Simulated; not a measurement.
# GaSeS2: one candidate of a structure search, part 2 of 2

Aim: relax a trial structure of GaSeS2 and see where it ends.

DFT PBE, scalar-relativistic, plane waves, PAW. The steps go on from the part before.

### Step 4. Relaxation on the finer mesh

The end of the coarse run is made exact in the group found at a tolerance of 0.06 Å and reduced to its primitive cell.

input.yaml reads:

```yaml
crystal:
  lattice:
    - [3.8584417149, 0.0, 0.0]
    - [0.0, 3.8584417149, 0.0]
    - [0.0, 0.0, 5.1943112748]
  atoms:
    - { symbol: Ga, position: [0.5, 0.5, 0.0] }
    - { symbol: Se, position: [0.0, 0.0, 0.5] }
    - { symbol: S, position: [0.0, 0.0, 0.0] }
    - { symbol: S, position: [0.5, 0.5, 0.5] }
basis:
  ecutwfc: 420
kpoints:
  mp_grid: { grid: [12, 12, 10] }
hamiltonian:
  xc: pbe
scf:
  occupations: { method: gaussian, width: 0.1 }
output:
  forces: true
  stress: true
  eigenvalues: true
  write_density: true
  write_potential: true
  elf: true
  volumetric_format: npy
relax:
  adjacent_minimum: "off"
  f_tol: 0.01
  max_steps: 80
  cell: { stress_tol: 0.05 }
```

Run with:

```bash
dft run input.yaml --threads 1 --pin off --max-ram 2560MiB --backend cpu --events-out ev --progress --plain --runs-dir out
```

What it wrote:

```text
Warning: RAYON_NUM_THREADS=1 ignored (pool sized by the plan → 1); use --threads N
Engine: dft, x86_64-unknown-linux-gnu
Pseudopotentials: kind: paw
Pseudopotential: Ga, paw, valence charge 13, recommended cutoff 420 eV (normal), Ga.paw
Pseudopotential: Se, paw, valence charge 16, recommended cutoff 420 eV (normal), Se.paw
Pseudopotential: S, paw, valence charge 6, recommended cutoff 420 eV (normal), S.paw
Functional definition: PBE
  parameter kappa = 0.804
  parameter beta = 0.06672455060314922
  exchange = pbe_x(kappa = kappa, mu = beta*pi^2/3)
  correlation = pbe_c(beta = beta)
Crystal: 4 atoms, lattice volume = 77.331 Å³
Basis set: ecut = 420 eV, 1529 PW (Γ), exchange–correlation on 54×54×72 points (8 copies of the dense FFT grid, shifted against one another)
Bands: 25, of which v1, the nominal top of the filled ones, is band 21 counted from 1 (20 counted from 0)
Symmetry: 16 space group operations
Space group: P4/mmm (ITA 123), of the structure as read, at distance tolerance 4.3e-5 Å
k-points: 168 of 1440
Non-local potential: Ga, projectors of the file, l = 0: 2, l = 1: 2, l = 2: 3, l = 3: 1
Non-local potential: Se, projectors of the file, l = 0: 2, l = 1: 2, l = 2: 3, l = 3: 1
Non-local potential: S, projectors of the file, l = 0: 2, l = 1: 2, l = 2: 2
PAW form: soft (Blöchl's): semilocal exchange-correlation on the pseudo side does not see the compensation charge
PAW one-centre angular grid: Ga, 590 points (default); XC on 64 Gauss nodes
PAW one-centre angular grid: Se, 590 points (default); XC on 64 Gauss nodes
PAW one-centre angular grid: S, 110 points (default); XC on 64 Gauss nodes
Initial density: superposition of atomic densities (neutral atoms: chi_scale 0, normalization atom), corrected by the library's trained network
Initial wavefunctions: pseudopotential atomic-orbital guess
Functional: x = pbe(κ = 0.804, μ = 0.2195149727645171), c = pbe(β = 0.06672455060314922)
SCF iter   1: F=—  HF=-11056.172364 eV  |F-HF|=—  |Δ(HF+E_count)|=         —  Δρ=2.90e-3  dr2=9.23e-3  ethr=1.77e-3  ⟨swp⟩=5.6  Hψ=18212  notcnv=0
preconditioner: auto → Kerker (q_TF=auto, 2.455 Å⁻¹)  [metal: Δε(μ)=0.017 eV  Ē_g=11.870 eV  σ=0.100 eV  W_gap=0.10  n_scr=20 (ndim 8)  ℏωp=23.5 eV  f_vac=0.000  D(μ)=2.23/eV (n_scr^D=14)]
SCF iter   2: F=—  HF=-11056.170053 eV  |F-HF|=—  |Δ(HF+E_count)|=   2.31e-3  Δρ=1.51e-3  dr2=2.18e-3  ethr=2.25e-5  ⟨swp⟩=1.4  Hψ=5631  notcnv=0
SCF iter   3: F=—  HF=-11056.169901 eV  |F-HF|=—  |Δ(HF+E_count)|=   1.52e-4  Δρ=3.45e-4  dr2=1.11e-4  ethr=5.31e-6  ⟨swp⟩=2.8  Hψ=7557  notcnv=0
SCF iter   4: F=—  HF=-11056.169875 eV  |F-HF|=—  |Δ(HF+E_count)|=   2.61e-5  Δρ=1.80e-4  dr2=2.26e-5  ethr=2.70e-7  ⟨swp⟩=2.0  Hψ=7572  notcnv=0
SCF iter   5: F=—  HF=-11056.169898 eV  |F-HF|=—  |Δ(HF+E_count)|=   2.29e-5  Δρ=7.66e-5  dr2=3.67e-6  ethr=5.51e-8  ⟨swp⟩=2.0  Hψ=6592  notcnv=0
SCF iter   6: F=—  HF=-11056.169901 eV  |F-HF|=—  |Δ(HF+E_count)|=   3.50e-6  Δρ=2.85e-5  dr2=8.63e-7  ethr=8.94e-9  ⟨swp⟩=2.0  Hψ=7526  notcnv=0
SCF iter   7: F=-11056.169902 eV  HF=-11056.169902 eV  |F-HF|=1.06e-7  |Δ(HF+E_count)|=   3.50e-7  Δρ=1.07e-5  dr2=9.61e-8  ethr=2.44e-10  ⟨swp⟩=7.0  Hψ=28481  notcnv=0
SCF 1 converged in 7 iterations: F = -11056.169902 eV  dr2 = 9.61e-8
relax step   1: F+E_penalty+E_count = -11056.16990181 eV  Δ(F+E_penalty+E_count) = +0.000e0 eV  max|allowed force component| = 2.909e-30 eV/Å  Δτ_max = 0.0000 Å  P = -0.011 GPa  Ω = 77.331 Å³  (7 SCF iters, dr2 threshold 1.00e-7 eV, accepted)
Crystal: 4 atoms, lattice volume = 76.720 Å³
Basis set: ecut = 420 eV, 1497 PW (Γ), exchange–correlation on 54×54×72 points (8 copies of the dense FFT grid, shifted against one another)
Initial density: handed on by an earlier stage of this run
Initial wavefunctions: those handed on with the density
iter 1 solved again at ethr=1.81e-5 eV; its pass at ethr=3.10e-3 eV (dr2=7.42e-3 eV) is discarded
SCF iter   1: F=—  HF=-11056.192347 eV  |F-HF|=—  |Δ(HF+E_count)|=         —  Δρ=1.82e-3  dr2=7.30e-3  ethr=1.81e-5  ⟨swp⟩=2.0  Hψ=21424  notcnv=0
preconditioner: auto → Kerker (q_TF=auto, 2.458 Å⁻¹)  [metal: Δε(μ)=0.008 eV  Ē_g=11.915 eV  σ=0.100 eV  W_gap=0.04  n_scr=20 (ndim 8)  ℏωp=23.6 eV  f_vac=0.000  D(μ)=2.06/eV (n_scr^D=14)]
SCF iter   2: F=—  HF=-11056.191258 eV  |F-HF|=—  |Δ(HF+E_count)|=   1.09e-3  Δρ=9.49e-4  dr2=1.87e-3  ethr=1.78e-5  ⟨swp⟩=1.0  Hψ=4200  notcnv=0
SCF iter   3: F=—  HF=-11056.190879 eV  |F-HF|=—  |Δ(HF+E_count)|=   3.79e-4  Δρ=4.44e-4  dr2=3.27e-4  ethr=4.56e-6  ⟨swp⟩=3.0  Hψ=8288  notcnv=0
SCF iter   4: F=—  HF=-11056.190787 eV  |F-HF|=—  |Δ(HF+E_count)|=   9.28e-5  Δρ=1.87e-4  dr2=2.87e-5  ethr=7.98e-7  ⟨swp⟩=2.1  Hψ=6615  notcnv=0
SCF iter   5: F=—  HF=-11056.190785 eV  |F-HF|=—  |Δ(HF+E_count)|=   2.11e-6  Δρ=5.86e-5  dr2=3.79e-6  ethr=7.00e-8  ⟨swp⟩=2.5  Hψ=7564  notcnv=0
SCF iter   6: F=—  HF=-11056.190784 eV  |F-HF|=—  |Δ(HF+E_count)|=   3.63e-7  Δρ=3.34e-5  dr2=9.44e-7  ethr=9.25e-9  ⟨swp⟩=2.0  Hψ=7628  notcnv=0
SCF iter   7: F=-11056.190784 eV  HF=-11056.190784 eV  |F-HF|=2.67e-8  |Δ(HF+E_count)|=   3.17e-7  Δρ=8.11e-6  dr2=3.88e-8  ethr=9.76e-10  ⟨swp⟩=9.0  Hψ=32407  notcnv=0
SCF 2 converged in 7 iterations: F = -11056.190784 eV  dr2 = 3.88e-8
  Residual-converged pass: ⟨swp⟩=1.0  Hψ=4873  notcnv=0  max |occ|·‖R‖ = 7.0e-9 eV (tolerance 1.0e-8 eV)  dr2=3.88e-8  dr2_onsite=7.27e-9  max |Δocc| = 1.2e-9
relax step   2: F+E_penalty+E_count = -11056.19078450 eV  Δ(F+E_penalty+E_count) = -2.088e-2 eV  max|allowed force component| = 3.747e-29 eV/Å  Δτ_max = 0.0000 Å  P = +0.376 GPa  Ω = 76.720 Å³  energy of the carried Pulay correction = +6.910e-5 eV  (7 SCF iters, dr2 threshold 4.00e-7 eV, accepted)
Crystal: 4 atoms, lattice volume = 77.246 Å³
Basis set: ecut = 420 eV, 1505 PW (Γ), exchange–correlation on 54×54×72 points (8 copies of the dense FFT grid, shifted against one another)
iter 1 solved again at ethr=5.06e-7 eV; its pass at ethr=3.10e-3 eV (dr2=2.08e-4 eV) is discarded
SCF iter   1: F=—  HF=-11056.192742 eV  |F-HF|=—  |Δ(HF+E_count)|=         —  Δρ=4.94e-4  dr2=1.65e-4  ethr=5.06e-7  ⟨swp⟩=3.1  Hψ=23950  notcnv=0
preconditioner: auto → Kerker (q_TF=auto, 2.455 Å⁻¹)  [metal: Δε(μ)=0.012 eV  Ē_g=11.854 eV  σ=0.100 eV  W_gap=0.07  n_scr=20 (ndim 8)  ℏωp=23.5 eV  f_vac=0.000  D(μ)=2.15/eV (n_scr^D=14)]
SCF iter   2: F=—  HF=-11056.192727 eV  |F-HF|=—  |Δ(HF+E_count)|=   1.57e-5  Δρ=2.77e-4  dr2=5.58e-5  ethr=4.02e-7  ⟨swp⟩=1.0  Hψ=4200  notcnv=0
SCF iter   3: F=—  HF=-11056.192722 eV  |F-HF|=—  |Δ(HF+E_count)|=   4.45e-6  Δρ=6.11e-5  dr2=4.38e-6  ethr=1.36e-7  ⟨swp⟩=2.3  Hψ=7342  notcnv=0
SCF iter   4: F=—  HF=-11056.192721 eV  |F-HF|=—  |Δ(HF+E_count)|=   8.42e-7  Δρ=3.51e-5  dr2=9.35e-7  ethr=1.07e-8  ⟨swp⟩=2.0  Hψ=7405  notcnv=0
SCF iter   5: F=-11056.192722 eV  HF=-11056.192722 eV  |F-HF|=1.69e-8  |Δ(HF+E_count)|=   3.70e-7  Δρ=7.63e-6  dr2=7.44e-8  ethr=9.76e-10  ⟨swp⟩=9.3  Hψ=30585  notcnv=0
SCF 3 converged in 5 iterations: F = -11056.192722 eV  dr2 = 7.44e-8
relax step   3: F+E_penalty+E_count = -11056.19272187 eV  Δ(F+E_penalty+E_count) = -1.937e-3 eV  max|allowed force component| = 1.065e-29 eV/Å  Δτ_max = 0.0000 Å  P = -0.111 GPa  Ω = 77.246 Å³  energy of the carried Pulay correction = -2.122e-7 eV  (5 SCF iters, dr2 threshold 4.00e-7 eV, accepted)
Crystal: 4 atoms, lattice volume = 77.096 Å³
iter 1 solved again at ethr=1.52e-7 eV; its pass at ethr=3.10e-3 eV (dr2=6.24e-5 eV) is discarded
SCF iter   1: F=—  HF=-11056.192825 eV  |F-HF|=—  |Δ(HF+E_count)|=         —  Δρ=1.53e-4  dr2=5.82e-5  ethr=1.52e-7  ⟨swp⟩=2.0  Hψ=21055  notcnv=0
preconditioner: auto → Kerker (q_TF=auto, 2.456 Å⁻¹)  [metal: Δε(μ)=0.013 eV  Ē_g=11.865 eV  σ=0.100 eV  W_gap=0.07  n_scr=20 (ndim 8)  ℏωp=23.5 eV  f_vac=0.000  D(μ)=2.15/eV (n_scr^D=14)]
SCF iter   2: F=—  HF=-11056.192820 eV  |F-HF|=—  |Δ(HF+E_count)|=   4.50e-6  Δρ=7.87e-5  dr2=1.45e-5  ethr=1.42e-7  ⟨swp⟩=1.0  Hψ=4200  notcnv=0
SCF iter   3: F=—  HF=-11056.192818 eV  |F-HF|=—  |Δ(HF+E_count)|=   2.70e-6  Δρ=4.13e-5  dr2=2.90e-6  ethr=3.53e-8  ⟨swp⟩=2.5  Hψ=6657  notcnv=0
SCF iter   4: F=—  HF=-11056.192817 eV  |F-HF|=—  |Δ(HF+E_count)|=   8.08e-7  Δρ=1.71e-5  dr2=3.06e-7  ethr=7.08e-9  ⟨swp⟩=2.0  Hψ=6727  notcnv=0
SCF iter   5: F=-11056.192817 eV  HF=-11056.192817 eV  |F-HF|=9.46e-9  |Δ(HF+E_count)|=   1.53e-8  Δρ=5.43e-6  dr2=2.79e-8  ethr=1.62e-10  ⟨swp⟩=7.8  Hψ=25814  notcnv=0
SCF 4 converged in 5 iterations: F = -11056.192817 eV  dr2 = 2.79e-8
relax step   4: F+E_penalty+E_count = -11056.19281676 eV  Δ(F+E_penalty+E_count) = -9.488e-5 eV  max|allowed force component| = 2.717e-29 eV/Å  Δτ_max = 0.0000 Å  P = +0.019 GPa  Ω = 77.096 Å³  energy of the carried Pulay correction = +1.818e-5 eV  (5 SCF iters, dr2 threshold 6.65e-8 eV, accepted)
Initial wavefunctions: pseudopotential atomic-orbital guess (no wavefunctions were taken with the density)
iter 1 solved again at ethr=6.73e-8 eV; its pass at ethr=3.10e-3 eV (dr2=2.76e-5 eV) is discarded
SCF iter   1: F=—  HF=-11056.192198 eV  |F-HF|=—  |Δ(HF+E_count)|=         —  Δρ=2.44e-4  dr2=1.04e-6  ethr=6.73e-8  ⟨swp⟩=3.0  Hψ=29925  notcnv=0
preconditioner: auto → Kerker (q_TF=auto, 2.456 Å⁻¹)  [metal: Δε(μ)=0.013 eV  Ē_g=11.862 eV  σ=0.100 eV  W_gap=0.07  n_scr=20 (ndim 8)  ℏωp=23.5 eV  f_vac=0.000  D(μ)=2.17/eV (n_scr^D=14)]
SCF iter   2: F=—  HF=-11056.192651 eV  |F-HF|=—  |Δ(HF+E_count)|=   4.53e-4  Δρ=1.24e-4  dr2=2.77e-7  ethr=2.53e-9  ⟨swp⟩=2.2  Hψ=5530  notcnv=0
SCF iter   3: F=—  HF=-11056.192794 eV  |F-HF|=—  |Δ(HF+E_count)|=   1.43e-4  Δρ=5.83e-6  dr2=1.32e-8  ethr=6.76e-10  ⟨swp⟩=2.0  Hψ=6303  notcnv=0
SCF iter   4: F=—  HF=-11056.192795 eV  |F-HF|=—  |Δ(HF+E_count)|=   1.82e-7  Δρ=1.31e-6  dr2=2.39e-9  ethr=3.23e-11  ⟨swp⟩=2.1  Hψ=7442  notcnv=0
SCF iter   5: F=—  HF=-11056.192795 eV  |F-HF|=—  |Δ(HF+E_count)|=   2.15e-9  Δρ=7.71e-7  dr2=6.52e-10  ethr=5.84e-12  ⟨swp⟩=2.2  Hψ=7435  notcnv=0
SCF iter   6: F=—  HF=-11056.192795 eV  |F-HF|=—  |Δ(HF+E_count)|=  8.75e-10  Δρ=2.12e-7  dr2=4.36e-11  ethr=1.59e-12  ⟨swp⟩=2.0  Hψ=6776  notcnv=0
SCF iter   7: F=-11056.192795 eV  HF=-11056.192795 eV  |F-HF|=9.09e-12  |Δ(HF+E_count)|=  1.82e-12  Δρ=7.38e-8  dr2=8.82e-12  ethr=1.00e-12  ⟨swp⟩=5.1  Hψ=18663  notcnv=0
SCF 5 converged in 7 iterations: F = -11056.192795 eV  dr2 = 8.82e-12
relax step   5: F+E_penalty+E_count = -11056.19279465 eV  Δ(F+E_penalty+E_count) = +2.211e-5 eV  max|allowed force component| = 4.713e-29 eV/Å  Δτ_max = 0.0000 Å  P = +0.019 GPa  Ω = 77.096 Å³  stress off target by 2.10e-2 GPa  SCF on the basis re-selected at this cell (its energy is not comparable with the rows above)  (7 SCF iters)
basis re-selected at this cell: Δ(F+E_penalty+E_count) = +2.211e-5 eV, ΔP = +0.000 GPa vs the last step (what re-selecting the basis moved, of the pressure what is left beyond the Pulay correction that the steps carried, after the strain that the cell walked since its last selection, with what the two solves' SCF thresholds leave and, on support functions, any second-order correction that the steps lacked; it is no measure of the basis error at this ecutwfc). This SCF's stress stands 2.10e-2 GPa from its target on what of the cell is left free (relax.cell.stress_tol is 5.00e-2 GPa) and its largest allowed force component is 4.71e-29 eV/Å (relax.f_tol is 1.00e-2 eV/Å): within both
SCF converged after 7 iterations
Free energy (F): -11056.192795 eV
Harris-Foulkes:  -11056.192795 eV  (|F-HF|=9.09e-12)
Internal energy: -11056.181965 eV  (E = F + TS)
E sigma→0 (E₀):  -11056.187380 eV
Entropy (-TS):   -0.010830 eV (-2.707 meV/atom)
Fermi energy:    9.121471 eV
--- Per-component energies (eV) ---
  E_band       = -406.551091
  E_kinetic    = 441.503454
  E_local      = -4525.444192  (includes V_loc(G=0)·N_el)
  E_nonlocal   = -111.785848
  E_hartree    = 2159.867897
  E_xc         = -365.588347
  E_vxc        = -328.375690  (∫ρ·V_xc dr)
  E_paw        = -5100.224057  (= ΣΔE_a)
  E_vpaw       = -202.183986  (= ΣTr[D̂ρ^β])
  E_aug_tail   = -0.000673  (compensation charges beyond the density's cutoff)
  E_ewald      = -3554.510199
  E_smearing   = -0.010830  (= −TS)
  E_closure    = -0.000000  (closes the sum)
  Σ components = -11056.192795   (vs F -11056.192795, Δ=0.00e0)
--- Forces (eV/Å), atoms counted from 1 ---
  atom   1  Ga    -0.00000000    -0.00000000    -0.00000000
  atom   2  Se     0.00000000     0.00000000     0.00000000
  atom   3  S      0.00000000     0.00000000     0.00000000
  atom   4  S     -0.00000000    -0.00000000    -0.00000000
  max |Σ_I F_I| component: 6.39e-29 eV/Å
--- Stress (GPa, compression-positive) ---
        0.021026      -0.000000      -0.000000
       -0.000000       0.021026       0.000000
       -0.000000       0.000000       0.016225
  P = ⅓ Tr σ = 0.0194 GPa (0.194 kbar)
--- Band table (eV; the first three rows and the last of 168) ---
  k-point 0: bands = ["-39.8324", "-39.8269", "-39.8269", "-39.8031", "-39.7996", "-7.0894", "-6.1229", "-5.9709", "-5.9585", "-5.9383", "-5.9383", "-3.9157", "-1.6182", "1.8172", "3.9545", "3.9545", "5.8467", "6.0692", "6.3964", "6.3964", "11.0836", "11.0836", "11.9099", "11.9869", "15.1263"]
  k-point 1: bands = ["-39.8324", "-39.8269", "-39.8269", "-39.8031", "-39.7996", "-7.0575", "-6.1204", "-5.9709", "-5.9585", "-5.9384", "-5.9384", "-4.0088", "-1.6447", "2.0239", "3.9818", "3.9818", "5.2685", "6.3417", "6.3417", "6.7775", "11.0781", "11.0781", "11.4515", "12.0307", "15.2281"]
  k-point 2: bands = ["-39.8324", "-39.8269", "-39.8269", "-39.8031", "-39.7996", "-6.9672", "-6.1139", "-5.9709", "-5.9584", "-5.9388", "-5.9388", "-4.2515", "-1.6968", "2.5572", "4.0588", "4.0588", "4.7797", "6.1946", "6.1946", "7.6581", "10.4007", "11.0679", "11.0679", "12.1598", "14.8329"]
  k-point 167: bands = ["-39.8321", "-39.8270", "-39.8270", "-39.8023", "-39.8000", "-6.1890", "-5.9760", "-5.9510", "-5.9510", "-5.9197", "-4.4444", "-3.9863", "-3.7659", "2.2888", "2.2888", "2.8623", "3.7476", "3.7476", "6.9408", "7.3992", "9.1498", "12.4244", "12.4244", "12.5498", "14.6553"]
--- Relaxed structure (4 steps of the walk, 4 accepted, 1 SCFs on fresh bases) ---
  F+E_penalty+E_count = -11056.19279465 eV   max|allowed force component| = 4.713e-29 eV/Å   (the final SCF, on the basis selected at the relaxed cell)
  cell:  # Å, volume = 77.0961 Å³
    - [3.8139720137327577, -3.0523888504058006e-34, 0.0]
    - [-3.0523888504058006e-34, 3.8139720137327577, 0.0]
    - [0.0, 0.0, 5.300016400287024]
  atoms:
    - { symbol: Ga, position: [0.49999999999999994, 0.49999999999999994, 0.0] }
    - { symbol: Se, position: [1.0784794249558191e-35, -7.981966365492221e-37, 0.5] }
    - { symbol: S, position: [3.487692784433395e-35, 2.3336588686897105e-36, 0.0] }
    - { symbol: S, position: [0.49999999999999994, 0.49999999999999994, 0.5] }
```

It took 48 s on 1 thread of Intel Xeon 6975P-C (Granite Rapids), shared host; peak memory 0.62 GiB.

Relaxation path:

```csv
step,energy from step 1 (eV/cell),largest force component (eV/Å),pressure (GPa),volume (Å³)
1,0.0000,0.0000,-0.01,77.33
2,-0.0209,0.0000,0.38,76.72
3,-0.0228,0.0000,-0.11,77.25
4,-0.0229,0.0000,0.02,77.10
5,-0.0229,0.0000,0.02,77.10
```

Step 1 is the start. Step 5 repeats the geometry before it on a plane-wave basis chosen anew for that cell, so its energy need not be comparable with the rows above.

|  | before | after | change |
| --- | --- | --- | --- |
| a (Å) | 3.858 | 3.814 | -1.2 % |
| b (Å) | 3.858 | 3.814 | -1.2 % |
| c (Å) | 5.194 | 5.300 | +2.0 % |
| volume (Å³/atom) | 19.33 | 19.27 | -0.3 % |
| shortest distance (Å) | 2.597 | 2.650 | +2.0 % |
| space group (0.01 Å) | P4/mmm | P4/mmm | same |

The run keeps the 16 symmetry operations of the start, so it could not have lowered the symmetry.

Density in a lattice plane of the grid's cell (edges 3.81 and 5.30 Å, at 0.000 of the third edge), which holds Se and S.

Values in e/Å³, 12 rows by 8 columns:
```
 0.92  1.01  0.42  0.12  0.06  0.12  0.42  1.01
 0.72  0.50  0.19  0.07  0.04  0.07  0.19  0.50
 0.38  0.27  0.12  0.05  0.03  0.05  0.12  0.27
 0.75  0.51  0.19  0.07  0.04  0.07  0.19  0.51
 9.94  2.56  0.42  0.12  0.06  0.12  0.42  2.56
41.47  7.65  0.57  0.15  0.07  0.15  0.57  7.65
 9.94  2.56  0.42  0.12  0.06  0.12  0.42  2.56
 0.75  0.51  0.19  0.07  0.04  0.07  0.19  0.51
 0.38  0.27  0.12  0.05  0.03  0.05  0.12  0.27
 0.72  0.50  0.19  0.07  0.04  0.07  0.19  0.50
 0.92  1.01  0.42  0.12  0.06  0.12  0.42  1.01
-0.01  1.03  0.59  0.15  0.06  0.15  0.59  1.03
```
Columns run along the first of these edges and rows up along the second, over one cell in 8 and 12 even steps from the bottom left corner. Atoms in the plane (fractional): Se at (0.00, 0.50), S at (0.00, 0.00).

ELF in the same plane.

Ten even steps from ' ' (0.02) to '@' (0.85):
```
..--##@@@@%%**::      ::**%%@@@@##--
####@@@@@@##==::      ::==##@@@@@@##
@@@@@@%%##++::..      ..::++##%%@@@@
####**++--::..          ..::--++**##
++++==--::..              ..::--==++
####**++--::..          ..::--++**##
%%%%%%##**==::          ::==**##%%%%
####%%%%%%**--..      ..--**%%%%%%##
--==##%%%%##==::      ::==##%%%%##==
..--**%%%%##++::      ::++##%%%%**--
--==##%%%%##==::      ::==##%%%%##==
####%%%%%%**--..      ..--**%%%%%%##
%%%%%%##**==::          ::==**##%%%%
####**++--::..          ..::--++**##
++++==--::..              ..::--==++
####**++--::..          ..::--++**##
@@@@@@%%##++::..      ..::++##%%@@@@
####@@@@@@##==::      ::==##@@@@@@##
..--##@@@@%%**::      ::**%%@@@@##--
    ++@@@@@@**--..  ..--**@@@@@@++  
```
Columns run along the first of these edges and rows up along the second, over one cell in 18 and 20 even steps from the bottom left corner. Atoms in the plane (fractional): Se at (0.00, 0.50), S at (0.00, 0.00).

Both are smooth fields of the valence electrons: close to the nuclei they are not physical.

The highest ELF values outside the cores: 0.89 on the S–Ga line, 0.9 Å from S; 0.89 in the shell around S, 0.8 Å from S; 0.79 in the shell around Se, 0.8 Å from Se.

### Step 5. Variant: mp_grid.grid [8, 8, 7], lower_state_search off

input.yaml reads:

```yaml
crystal:
  lattice:
    - [3.8139720137, 0.0, 0.0]
    - [0.0, 3.8139720137, 0.0]
    - [0.0, 0.0, 5.3000164003]
  atoms:
    - { symbol: Ga, position: [0.5, 0.5, 0.0] }
    - { symbol: Se, position: [0.0, 0.0, 0.5] }
    - { symbol: S, position: [0.0, 0.0, 0.0] }
    - { symbol: S, position: [0.5, 0.5, 0.5] }
basis:
  ecutwfc: 420
kpoints:
  mp_grid: { grid: [8, 8, 7] }
hamiltonian:
  xc: pbe
scf:
  occupations: { method: gaussian, width: 0.1 }
  lower_state_search: "off"
output:
  forces: true
  eigenvalues: true
  stress: true
```

Run with:

```bash
dft run input.yaml --threads 1 --pin off --max-ram 2560MiB --backend cpu --events-out ev --progress --plain --runs-dir out
```

What it wrote (excerpt; [...] marks lines left out):

```text
Warning: RAYON_NUM_THREADS=1 ignored (pool sized by the plan → 1); use --threads N
[...]
Pseudopotentials: kind: paw
Pseudopotential: Ga, paw, valence charge 13, recommended cutoff 420 eV (normal), Ga.paw
Pseudopotential: Se, paw, valence charge 16, recommended cutoff 420 eV (normal), Se.paw
Pseudopotential: S, paw, valence charge 6, recommended cutoff 420 eV (normal), S.paw
Functional definition: PBE
[...]
Crystal: 4 atoms, lattice volume = 77.096 Å³
[...]
  atom   1  Ga     0.00000000     0.00000000     0.00000000
  atom   2  Se     0.00000000     0.00000000     0.00000000
  atom   3  S      0.00000000     0.00000000     0.00000000
  atom   4  S      0.00000000     0.00000000     0.00000000
[...]
--- Stress (GPa, compression-positive) ---
        0.401564       0.000000       0.000000
        0.000000       0.401564       0.000000
        0.000000       0.000000      -0.650941
  P = ⅓ Tr σ = 0.0507 GPa (0.507 kbar)
--- Band table (eV; the first three rows and the last of 60) ---
[... band rows left out ...]
[...]
```

Wall time 3.1 s (1 thread of Intel Xeon 6975P-C (Granite Rapids), shared host); peak memory 0.45 GiB.

```csv
run,ending,energy change,pressure (GPa),gap (eV),force (eV/Å),cycles,time
step 4,converged,0,0.0,0.00,0.00,-,48 s
variant,converged,+5.3 meV/atom,0.1,0.00,0.00,8,3.1 s
```

Changing the k-point mesh and search for lower states moves the energy by +5.3 meV/atom.

### Step 6. What came out

This closing draws on all 2 parts. Changes of volume or cell count from the first structure of part 1.

| quantity | value |
| --- | --- |
| symmetry at the end (tolerance 0.05 Å) | space group P4/mmm (No. 123) |
| conventional cell | a = 3.814 Å, b = 3.814 Å, c = 5.300 Å, α = 90.00°, β = 90.00°, γ = 90.00° |
| volume | 19.27 Å³/atom |
| energy over the elements | +0.01 eV/atom |
| gap on the mesh | none (metal) |

**Reading.** The space group P4/mmm (No. 123) is kept, and the volume per atom shrinks by 12.1 % from the first guess. The formation energy of this structure is too near zero to say whether it is bound against the elements. No finished test with a distortion of lower symmetry is shown, so the end may be a saddle point. The final runs have no spin polarisation, so no magnetic state was tried and one may lie lower.
